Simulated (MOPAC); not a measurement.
# AM1 run of AlHOF2 (SMILES [OH][Al]([F])[F])

What is the adiabatic ionisation energy of AlHOF2 at AM1? 

Program for the calculation: MOPAC 23.2.5.

7 further runs of the same task are left out: 7 set aside as unsound or not needed.

### 1 The molecule

AlHOF2: 5 atoms, total charge 0, spin state singlet. SMILES: `[OH][Al]([F])[F]`. All atoms were displaced at random from a relaxed shape. The run starts from this shape.

Bond lengths: O1–Al2 1.659 Å, Al2–F3 1.636 Å, Al2–F4 1.655 Å, O1–H5 0.957 Å. Angles: O1–Al2–F3 119.1°, O1–Al2–F4 123.0°, F3–Al2–F4 117.9°, Al2–O1–H5 123.4°.

### 2 A geometry optimisation at AM1

The input, input.mop:

```
AM1 CYCLES=300 GNORM=0.05 PRECISE DISP MULLIK AUX(PRECISION=6) THREADS=1
AlF2HO, AM1

O 0.004655 1 1.221963 1 0.009387 1
Al 0.174714 1 -0.425434 1 0.105861 1
F 1.487450 1 -1.046845 1 0.859600 1
F -0.912082 1 -1.482934 1 -0.556910 1
H -0.726094 1 1.650104 1 -0.435396 1
```

The run is started by

```sh
$ mopac input.mop
```

input.out:

```text
MOPAC v23.2.5
AM1 CALCULATION RESULTS
[...]
 *  GNORM      - EXIT WHEN GRADIENT NORM DROPS BELOW 0.050
[...]
           Empirical Formula: H O Al F2  =     5 atoms
      MOLECULAR POINT GROUP   :   Cs
[...]
 CYCLE:     1 TIME:   0.000 TIME LEFT:  2.00D  GRAD.:   166.495 HEAT: -251.2998
[...]
 CYCLE:    22 TIME:   0.008 TIME LEFT:  2.00D  GRAD.:     0.008 HEAT: -258.2510
[...]
     SCF FIELD WAS ACHIEVED
[...]
                              SUM =       -258.25096 KCAL/MOL = FINAL HEAT OF FORMATION
          TOTAL ENERGY            =      -1359.62414 EV
          ELECTRONIC ENERGY       =      -2585.78432 EV
          CORE-CORE REPULSION     =       1226.16018 EV
          COSMO AREA              =         93.80 SQUARE ANGSTROMS
          COSMO VOLUME            =         78.97 CUBIC ANGSTROMS
          GRADIENT NORM           =          0.00822          =       0.00367 PER ATOM
          IONIZATION POTENTIAL    =         12.496259 EV
          HOMO LUMO ENERGIES (EV) =        -12.496  0.459
          NO. OF FILLED LEVELS    =         12
          MOLECULAR WEIGHT        =         81.9856         POINT GROUP:  Cs
[...]
                             CARTESIAN COORDINATES
   1    O        0.004761583     1.242149542     0.008953476
   2   Al        0.189974775    -0.463984024     0.104526292
   3    F        1.454078494    -1.045782578     0.845832570
   4    F       -0.884542532    -1.428260841    -0.537298744
   5    H       -0.780157194     1.527151832    -0.452134550
           Empirical Formula: H O Al F2  =     5 atoms
      MOLECULAR POINT GROUP   :   Cs
[...]
              NET ATOMIC CHARGES AND DIPOLE CONTRIBUTIONS
  ATOM NO.   TYPE          CHARGE      No. of ELECS.   s-Pop       p-Pop
    1          O          -0.528000        6.5280     1.84816     4.67984
    2         Al           1.067714        1.9323     0.68765     1.24463
    3          F          -0.370064        7.3701     1.86112     5.50895
    4          F          -0.392375        7.3924     1.86321     5.52917
    5          H           0.222726        0.7773     0.77727
 DIPOLE           X         Y         Z       TOTAL
 POINT-CHG.    -0.790     0.655    -0.461     1.125
 HYBRID        -0.386    -0.400    -0.231     0.602
 SUM           -1.176     0.255    -0.692     1.388
[...]
 * JOB ENDED NORMALLY *
[...]
```

Run time: 0.06 s. Hardware: 1 thread of Arm Neoverse V1, shared host.

The path in brief:

```
step  energy from the first frame kept (eV)  largest force (eV/Å)
   0                                 0.0000                5.2211
   1                                -0.2155                2.5218
   2                                -0.2401                1.7921
   3                                -0.2707                1.3809
   4                                -0.2918                0.4935
   5                                -0.2920                0.7389
   6                                -0.2963                0.2012
   7                                -0.2974                0.1033
   8                                -0.2981                0.0622
   9                                -0.2989                0.0750
  10                                -0.2995                0.0867
  11                                -0.3004                0.0685
  12                                -0.3008                0.0582
  13                                -0.3012                0.0542
  14                                -0.3013                0.0169
  15                                -0.3013                0.0134
  16                                -0.3014                0.0159
  17                                -0.3014                0.0156
  18                                -0.3014                0.0126
  19                                -0.3014                0.0065
  20                                -0.3014                0.0038
  21                                -0.3014                0.0002
```

After the run. Bond lengths: O1–Al2 1.719 Å, Al2–F3 1.577 Å, Al2–F4 1.580 Å, O1–H5 0.954 Å. Angles: O1–Al2–F3 118.6°, O1–Al2–F4 120.7°, F3–Al2–F4 120.7°, Al2–O1–H5 114.3°.

### 3 The doublet cation: a structure relaxation at AM1

The input, mol.mop:

```
AM1 DISP DOUBLET GNORM=0.05 CHARGE=1 CYCLES=300 THREADS=1 AUX(PRECISION=6)
optimise of AlF2HO

O 0.004762 1 1.242150 1 0.008953 1
Al 0.189975 1 -0.463984 1 0.104526 1
F 1.454078 1 -1.045783 1 0.845833 1
F -0.884543 1 -1.428261 1 -0.537299 1
H -0.780157 1 1.527152 1 -0.452135 1
```

The run is started by

```sh
$ mopac mol.mop
```

mol.out:

```text
MOPAC v23.2.5
AM1 CALCULATION RESULTS
[...]
 *  GNORM      - EXIT WHEN GRADIENT NORM DROPS BELOW 0.050
[...]
           Empirical Formula: H O Al F2  =     5 atoms
      MOLECULAR POINT GROUP   :   Cs
[...]
 CYCLE:     1 TIME:   0.008 TIME LEFT:  2.00D  GRAD.:   158.480 HEAT:  7.078475
[...]
 CYCLE:    84 TIME:   0.008 TIME LEFT:  2.00D  GRAD.:     0.039 HEAT: -4.399163
[...]
     SCF FIELD WAS ACHIEVED
[...]
                              SUM =         -4.39917 KCAL/MOL = FINAL HEAT OF FORMATION
          TOTAL ENERGY            =      -1348.61608 EV
          ELECTRONIC ENERGY       =      -2571.38055 EV
          CORE-CORE REPULSION     =       1222.76446 EV
          COSMO AREA              =         94.86 SQUARE ANGSTROMS
          COSMO VOLUME            =         79.86 CUBIC ANGSTROMS
          GRADIENT NORM           =          0.03926          =       0.01756 PER ATOM
          IONIZATION POTENTIAL    =         19.614142 EV
          ALPHA SOMO LUMO (EV)    =        -19.615 -6.364
          BETA  SOMO LUMO (EV)    =        -19.614 -9.240
          NO. OF ALPHA ELECTRONS  =         12
          NO. OF BETA  ELECTRONS  =         11
          MOLECULAR WEIGHT        =         81.9856         POINT GROUP:  Cs
[...]
                             CARTESIAN COORDINATES
   1    O       -0.009237096     1.118812139    -0.179641021
   2   Al        0.206631649    -0.675495878     0.090102661
   3    F        1.491690949    -0.815911324     0.955414309
   4    F       -0.991241383    -1.348165372    -0.639619820
   5    H       -0.510621383     1.767160938     0.342368659
           Empirical Formula: H O Al F2  =     5 atoms
      MOLECULAR POINT GROUP   :   Cs
[...]
              NET ATOMIC CHARGES AND DIPOLE CONTRIBUTIONS
  ATOM NO.   TYPE          CHARGE      No. of ELECS.   s-Pop       p-Pop
    1          O          -0.060124        6.0601     1.85890     4.20122
    2         Al           1.318188        1.6818     0.60753     1.07428
    3          F          -0.300555        7.3006     1.85986     5.44069
    4          F          -0.301293        7.3013     1.85989     5.44140
    5          H           0.343784        0.6562     0.65622
 DIPOLE           X         Y         Z       TOTAL
 POINT-CHG.    -1.096     3.770     0.388     3.946
 HYBRID        -0.217     0.108     0.281     0.371
 SUM           -1.313     3.878     0.669     4.149
[...]
                    (S**2)  =    0.753032
[...]
 * JOB ENDED NORMALLY *
[...]
```

Run time: 0.16 s. Hardware: 1 thread of Arm Neoverse V1, shared host.

Step by step:

```
step  energy from the first frame kept (eV)  largest force (eV/Å)
   0                                 0.0000                5.8450
   4                                -0.4238                0.7399
   8                                -0.4611                0.2470
  12                                -0.4693                0.0458
  16                                -0.4702                0.0412
  20                                -0.4711                0.0259
  24                                -0.4712                0.0035
  28                                -0.4714                0.0075
  32                                -0.4726                0.4039
  36                                -0.4760                0.0298
  40                                -0.4792                0.0204
  44                                -0.4809                0.0559
  48                                -0.4864                0.1076
  52                                -0.4886                0.1877
  56                                -0.4917                0.2232
  60                                -0.4942                0.0328
  64                                -0.4961                0.2271
  68                                -0.4974                0.0859
  72                                -0.4976                0.0033
  76                                -0.4976                0.0138
  80                                -0.4977                0.0055
  83                                -0.4977                0.0009
```

After the run. Bond lengths: O1–Al2 1.827 Å, Al2–F3 1.556 Å, Al2–F4 1.556 Å, O1–H5 0.972 Å. Angles: O1–Al2–F3 105.6°, O1–Al2–F4 105.3°, F3–Al2–F4 149.1°, Al2–O1–H5 129.6°.

### 4 Results

Level: AM1.

```
                                                               quantity            value
                                    run 1, AM1: total energy at the end     -49.96527 Eh
                                              run 1, AM1: dipole moment           1.39 D
                                                run 1, AM1: HOMO energy        -12.50 eV
                                                run 1, AM1: LUMO energy          0.46 eV
                                              run 1, AM1: HOMO–LUMO gap         12.96 eV
                                          run 1, AM1: heat of formation  -258.3 kcal/mol
                                doublet cation: total energy at the end     -49.56073 Eh
                             doublet cation: HOMO energy (over α and β)        -19.61 eV
                             doublet cation: LUMO energy (over α and β)         -9.24 eV
                                      doublet cation: heat of formation    -4.4 kcal/mol
                                                   doublet cation: ⟨S²⟩            0.753
adiabatic ionisation energy (to the doublet cation, no zero-point term)        11.008 eV
```

**Reading.** The adiabatic ionisation energy (to the doublet cation, no zero-point term) is 11.01 eV (254 kcal/mol). The optimisation (run 1, AM1) took 21 steps and changed the energy by -0.301 eV. Mulliken charges (run 1, AM1) run from -0.61 on O1 to +1.25 on Al2. The optimisation (doublet cation) took 83 steps and changed the energy by -0.498 eV.
